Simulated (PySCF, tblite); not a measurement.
# AlGeH₅O₃Si, a cluster model of a defect: infrared bands, NMR shifts and electronic excitations, part 2 of 2

tblite 0.8.0 and PySCF 2.14.0. Atoms count from 0, parts from 1. Earlier steps stand in the parts before.

## Step 5: TDDFT and polarisability: PBE0/def2-SVPD

The job: settings as JSON, then the geometry in Å.

```
{"job": {"kind": "uv", "xc": "PBE0", "basis": "def2-SVPD", "nstates": 6, "ntriplets": 2, "ip": true}, "charge": 0, "multiplicity": 1}
Si     1.104194    -0.526469     1.570108
Ge    -0.633813    -2.116884     1.134808
O      0.947518     0.645893     0.475775
Al     0.507361     1.657171    -0.798809
O     -0.646327     2.805744    -0.597337
O      1.206484     1.486751    -2.279383
H     -1.086736    -2.691716     2.465163
H      0.030601    -3.370548     0.590502
H     -1.945520    -2.173038     0.364062
H     -1.304550     3.278091    -0.111803
H      1.820789     1.005005    -2.813085
```

Level: TDDFT PBE0/def2-SVPD, vertical, gas phase, core orbitals frozen in the response.

Output:

```text
coarse grid: 48080 points
cycle   1  E = -2836.1328944228  dE =  7.527e-03  |g| = 1.274e+00  |ddm| = 5.002e+00
cycle   2  E = -2835.3763911477  dE =  7.565e-01  |g| = 2.273e+00  |ddm| = 3.894e+00
cycle   3  E = -2836.4210576881  dE = -1.045e+00  |g| = 2.306e-01  |ddm| = 2.664e+00
cycle   4  E = -2836.4289052793  dE = -7.848e-03  |g| = 1.418e-01  |ddm| = 4.050e-01
cycle   5  E = -2836.4326529436  dE = -3.748e-03  |g| = 2.576e-02  |ddm| = 1.500e-01
cycle   6  E = -2836.4327571126  dE = -1.042e-04  |g| = 4.754e-03  |ddm| = 3.055e-02
cycle   7  E = -2836.4327601989  dE = -3.086e-06  |g| = 1.519e-03  |ddm| = 9.788e-03
final grid: 97344 points
cycle   8  E = -2836.4328314695  dE =  1.686e-07  |g| = 2.082e-03  |ddm| = 7.360e-03
cycle   9  E = -2836.4328307213  dE =  7.481e-07  |g| = 3.008e-03  |ddm| = 5.917e-03
cycle  10  E = -2836.4328321800  dE = -1.459e-06  |g| = 3.572e-04  |ddm| = 3.214e-03
cycle  11  E = -2836.4328322028  dE = -2.276e-08  |g| = 4.283e-05  |ddm| = 3.729e-04
cycle  12  E = -2836.4328322033  dE = -4.907e-10  |g| = 1.490e-05  |ddm| = 8.661e-05
converged SCF energy = -2836.4328322033

Static polarisability (au): isotropic 100.696, principal 83.871 95.732 122.485

Singlet excitations
state   eV       nm        f      main configurations
  1   2.3223    533.9   0.00482   H->L 0.99
  2   3.9034    317.6   0.02225   H->L+1 0.98
  3   5.2123    237.9   0.10613   H->L+2 0.83
  4   5.3261    232.8   0.00832   H-1->L 0.92
  5   5.5375    223.9   0.00657   H->L+3 0.41, H->L+5 0.35, H-2->L 0.19
  6   5.5847    222.0   0.00525   H->L+3 0.48, H-2->L 0.44

Triplet excitations (Tamm-Dancoff, eV): 1.3094 3.3992
Vertical ionisation energy (delta-SCF) = 7.8925 eV
Vertical electron affinity (delta-SCF) = 0.6725 eV
```

Run time: 58 s. Hardware: 1 thread of Intel Xeon 6975P-C, shared host; peak memory 0.86 GiB.

Frontier orbitals and where they lie:

| orbital | eV | atoms |
| --- | --- | --- |
| HOMO−3 | -9.50 | O4 44 %, O5 35 %, O2 10 % |
| HOMO−2 | -8.95 | Ge1 43 %, H7 29 %, H6 17 % |
| HOMO−1 | -8.78 | Ge1 41 %, H8 20 %, H6 19 % |
| HOMO | -6.01 | Si0 50 %, Ge1 24 %, O2 15 % |
| LUMO | -2.35 | Si0 60 %, O2 18 %, Ge1 15 % |
| LUMO+1 | -1.11 | Al3 48 %, Si0 12 %, O2 9 % |
| LUMO+2 | 0.00 | Si0 30 %, Ge1 20 %, Al3 14 % |

With each of the 6 states as a Gaussian band of 0.4 eV half-width at 1/e, the curve within the window shown has maxima at 534 nm (ε 200), 318 nm (ε 900), 237 nm (ε 4,900) L/(mol cm). Beyond the last state computed it falls off for lack of states. The curve at chosen wavelengths:

```csv
nm,ε (L/mol/cm)
211,549
231,4364
252,2740
272,378
292,438
313,880
333,741
354,335
374,106
394,28
415,17
435,35
455,70
476,118
496,160
516,187
537,195
557,184
577,162
598,133
618,105
639,79
659,58
679,42
700,29
720,21
```

Ground-state properties from the same run:

| property | computed |
| --- | --- |
| dipole moment (D) | 2.10 |
| polarisability (Å³) | 14.92 |
| HOMO–LUMO gap (eV) | 3.66 |
| −ε(HOMO) (eV) | 6.01 |

## Step 6: NMR shieldings: LDA/6-31G* in tetrahydrofuran

Same as in step 5 but for these lines:

```diff
@@ -1,2 +1,2 @@
-{"job": {"kind": "uv", "xc": "PBE0", "basis": "def2-SVPD", "nstates": 6, "ntriplets": 2, "ip": true}, "charge": 0, "multiplicity": 1}
+{"job": {"kind": "nmr", "xc": "LDA", "basis": "6-31G*", "pop": false, "solvent": "tetrahydrofuran", "scf": {"conv": 1e-06}, "grid": 1}, "charge": 0, "multiplicity": 1}
 Si     1.104194    -0.526469     1.570108
```

Level: GIAO LDA/6-31G* NMR shielding, non-relativistic, IEF-PCM tetrahydrofuran.

Output:

```text
final grid: 48080 points
cycle   1  E = -2830.0056160869  dE =  2.626e-01  |g| = 1.535e+00  |ddm| = 3.391e+00
cycle   2  E = -2827.1902479425  dE =  2.815e+00  |g| = 3.681e+00  |ddm| = 4.255e+00
cycle   3  E = -2830.3864199057  dE = -3.196e+00  |g| = 4.088e-01  |ddm| = 3.893e+00
cycle   4  E = -2830.4108066962  dE = -2.439e-02  |g| = 3.205e-01  |ddm| = 6.914e-01
cycle   5  E = -2830.4271363985  dE = -1.633e-02  |g| = 1.391e-01  |ddm| = 2.927e-01
cycle   6  E = -2830.4307365948  dE = -3.600e-03  |g| = 1.650e-02  |ddm| = 1.121e-01
cycle   7  E = -2830.4307964674  dE = -5.987e-05  |g| = 5.735e-03  |ddm| = 2.622e-02
cycle   8  E = -2830.4308040054  dE = -7.538e-06  |g| = 1.814e-03  |ddm| = 1.089e-02
cycle   9  E = -2830.4308049858  dE = -9.804e-07  |g| = 4.591e-04  |ddm| = 2.872e-03
converged SCF energy = -2830.4308049858

GIAO shielding tensors (ppm)
atom      isotropic    diamagn.    paramagn.     s11        s22        s33       span
  0 Si    -100.868     876.164    -977.032   -852.733    212.617    337.511   1190.243
  1 Ge    1844.708    2762.101    -917.393   1757.729   1843.071   1933.323    175.594
  2 O      -27.488     386.637    -414.126   -325.685    -73.139    316.360    642.045
  3 Al     520.089     798.406    -278.317    473.605    510.304    576.358    102.753
  4 O      333.243     387.416     -54.173    305.071    318.252    376.406     71.335
  5 O      329.624     387.251     -57.627    303.283    316.253    369.336     66.053
  6 H       28.173      29.372      -1.199     22.716     23.654     38.147     15.432
  7 H       28.591      29.646      -1.055     23.026     24.008     38.739     15.714
  8 H       28.066      30.000      -1.934     21.264     22.614     40.318     19.054
  9 H       29.500      27.347       2.153     21.354     22.438     44.707     23.353
 10 H       29.538      27.340       2.198     21.526     22.801     44.288     22.761
```

Wall time 5.5 s (1 thread of Intel Xeon 6975P-C, shared host); peak memory 0.68 GiB.

In short: σ Si0 -100.9, Ge1 1845, O2 -27.5, O5 329.6, H8 28.07, H6 28.17 ppm.

## Step 7: TDDFT and polarisability: OPBE/cc-pVDZ

Same as in step 6 but for these lines:

```diff
@@ -1,2 +1,2 @@
-{"job": {"kind": "nmr", "xc": "LDA", "basis": "6-31G*", "pop": false, "solvent": "tetrahydrofuran", "scf": {"conv": 1e-06}, "grid": 1}, "charge": 0, "multiplicity": 1}
+{"job": {"kind": "uv", "xc": "OPBE", "basis": "cc-pVDZ", "nstates": 10, "ntriplets": 4, "tda": true, "scf": {"conv": 1e-08}}, "charge": 0, "multiplicity": 1}
 Si     1.104194    -0.526469     1.570108
```

Level: TDA OPBE/cc-pVDZ, vertical, gas phase, core orbitals frozen in the response.

Output:

```text
final grid: 97344 points
cycle   1  E = -2837.6565034228  dE =  2.679e-01  |g| = 1.443e+00  |ddm| = 6.641e+00
cycle   2  E = -2834.8715474335  dE =  2.785e+00  |g| = 3.507e+00  |ddm| = 5.834e+00
cycle   3  E = -2838.0161045191  dE = -3.145e+00  |g| = 2.909e-01  |ddm| = 4.703e+00
cycle   4  E = -2838.0471394370  dE = -3.103e-02  |g| = 1.789e-01  |ddm| = 1.495e+00
cycle   5  E = -2838.0563250775  dE = -9.186e-03  |g| = 1.087e-01  |ddm| = 5.389e-01
cycle   6  E = -2838.0586127165  dE = -2.288e-03  |g| = 2.595e-02  |ddm| = 1.520e-01
cycle   7  E = -2838.0587744004  dE = -1.617e-04  |g| = 7.853e-03  |ddm| = 6.496e-02
cycle   8  E = -2838.0587999024  dE = -2.550e-05  |g| = 2.335e-03  |ddm| = 2.709e-02
cycle   9  E = -2838.0588019787  dE = -2.076e-06  |g| = 5.689e-04  |ddm| = 8.068e-03
cycle  10  E = -2838.0588020324  dE = -5.375e-08  |g| = 3.842e-04  |ddm| = 1.707e-03
cycle  11  E = -2838.0588020634  dE = -3.100e-08  |g| = 1.038e-04  |ddm| = 7.114e-04
cycle  12  E = -2838.0588020662  dE = -2.792e-09  |g| = 1.773e-05  |ddm| = 2.773e-04
converged SCF energy = -2838.0588020662

Static polarisability (au): isotropic 90.193, principal 72.646 84.775 113.159

Singlet excitations
state   eV       nm        f      main configurations
  1   2.3786    521.2   0.00544   H->L 0.98
  2   3.6973    335.3   0.01263   H->L+1 0.97
  3   4.5404    273.1   0.00069   H-3->L 0.93
  4   4.5822    270.6   0.01876   H-1->L 0.66, H-2->L 0.29
  5   4.5999    269.5   0.02035   H-2->L 0.57, H-1->L 0.28
  6   4.8947    253.3   0.01089   H-4->L 0.48, H->L+2 0.38
  7   4.9817    248.9   0.00696   H-5->L 0.95
  8   5.0469    245.7   0.00163   H-6->L 0.98
  9   5.0861    243.8   0.08723   H-4->L 0.37, H->L+2 0.25, H->L+3 0.18
 10   5.4450    227.7   0.04052   H->L+3 0.69, H->L+2 0.14, H->L+4 0.09

Triplet excitations (Tamm-Dancoff, eV): 1.3346 3.3138 4.1751 4.2146
```

Run time: 15 s. Hardware: 1 thread of Intel Xeon 6975P-C, shared host; peak memory 0.46 GiB.

In short: HOMO -4.88 eV, LUMO -2.95 eV; lowest singlet 2.38 eV.

## Step 8: Run by run: NMR shifts

Isotropic shieldings (ppm) of some atoms, chosen among heavy atoms and hydrogens apart, with basis size and wall time:

| run | H6 | H8 | Si0 | Ge1 | O5 | O4 | Al3 | functions | time |
| --- | --- | --- | --- | --- | --- | --- | --- | --- | --- |
| PBE0/pcSseg-1 | 28.04 | 28.25 | -220.1 | 1740 | 341.5 | 345.0 | 505.1 | 165 | 24 s |
| LDA/6-31G* in tetrahydrofuran | 28.17 | 28.07 | -100.9 | 1845 | 329.6 | 333.2 | 520.1 | 120 | 5.5 s |

## Step 9: Side by side: electronic excitations

Excitations and ground-state properties, with basis size and wall time:

| run | lowest singlet (eV) | brightest (eV) | f | gap (eV) | α (Å³) | μ (D) | functions | time |
| --- | --- | --- | --- | --- | --- | --- | --- | --- |
| PBE0/def2-SVPD | 2.32 | 5.21 | 0.106 | 3.66 | 14.92 | 2.10 | 195 | 58 s |
| OPBE/cc-pVDZ | 2.38 | 5.09 | 0.087 | 1.93 | 13.37 | 2.32 | 130 | 15 s |

## Step 10: What came out

The summary covers parts 1 to 2.

```
                                 quantity                             value
strongest single infrared mode (GFN2-xTB)                          840 cm⁻¹
    ¹H shifts against TMS (PBE0/pcSseg-1)  3.67, 3.47, 3.07, 2.27, 2.12 ppm
  ²⁹Si shifts against TMS (PBE0/pcSseg-1)                         569.2 ppm
⁷³Ge shifts against GeMe4 (PBE0/pcSseg-1)                          -409 ppm
   ¹⁷O shifts against H2O (PBE0/pcSseg-1)             352.6, -5.4, -9.0 ppm
²⁷Al shifts against AlH4- (PBE0/pcSseg-1)                         -15.2 ppm
    surface potential, least and greatest                -1.19 V and 3.40 V
          lowest singlet (PBE0/def2-SVPD)       2.32 eV (534 nm), f = 0.005
 brightest single state of those computed       state 3, 5.21 eV, f = 0.106
                           lowest triplet                           1.31 eV
        vertical ionisation energy (ΔSCF)                           7.89 eV
        vertical electron affinity (ΔSCF)                           0.67 eV
            range of the shielding of Si0              -220.1 to -100.9 ppm
              range of the lowest singlet                   2.32 to 2.38 eV
```

No mode is imaginary at GFN2-xTB; the softest lies at 16 cm⁻¹. At PBE0/pcSseg-1: The widest tensor belongs to Si0: span 1458 ppm, with a paramagnetic part of -1095 ppm. By nearest atom (PBE0/pcSseg-1), the HOMO sits on Si0 55 %; Ge1 22 % and the LUMO on Si0 73 %; O2 12 %. The lowest singlet, at 2.32 eV, is HOMO→LUMO 0.99 and is weak; of the 6 states computed, the strongest absorption comes from state 3 at 5.21 eV. The lowest triplet lies 1.01 eV below the lowest singlet (triplets in Tamm-Dancoff, singlets in full TDDFT). ΔSCF puts the ionisation energy at 7.89 eV, 1.88 eV above −ε(HOMO). In ppm, Si0 moves most: its shielding spreads over 119.2 ppm, from -220.1 (PBE0/pcSseg-1) to -100.9 (LDA/6-31G* in tetrahydrofuran). The lowest singlet runs from 2.32 eV (PBE0/def2-SVPD) to 2.38 eV (OPBE/cc-pVDZ), while the orbital gap spans 1.93 to 3.66 eV. The lowest state need not be the same one in every run. The runs solved for a few states only, so the brightest column depends on that window. Spin-orbit coupling is left out, which matters for shieldings and couplings at and beside the heavy atoms. A capped cluster stands for the solid here, so long-range fields and strain are missing, and bands or shifts of the capping hydrogens have no counterpart in it.
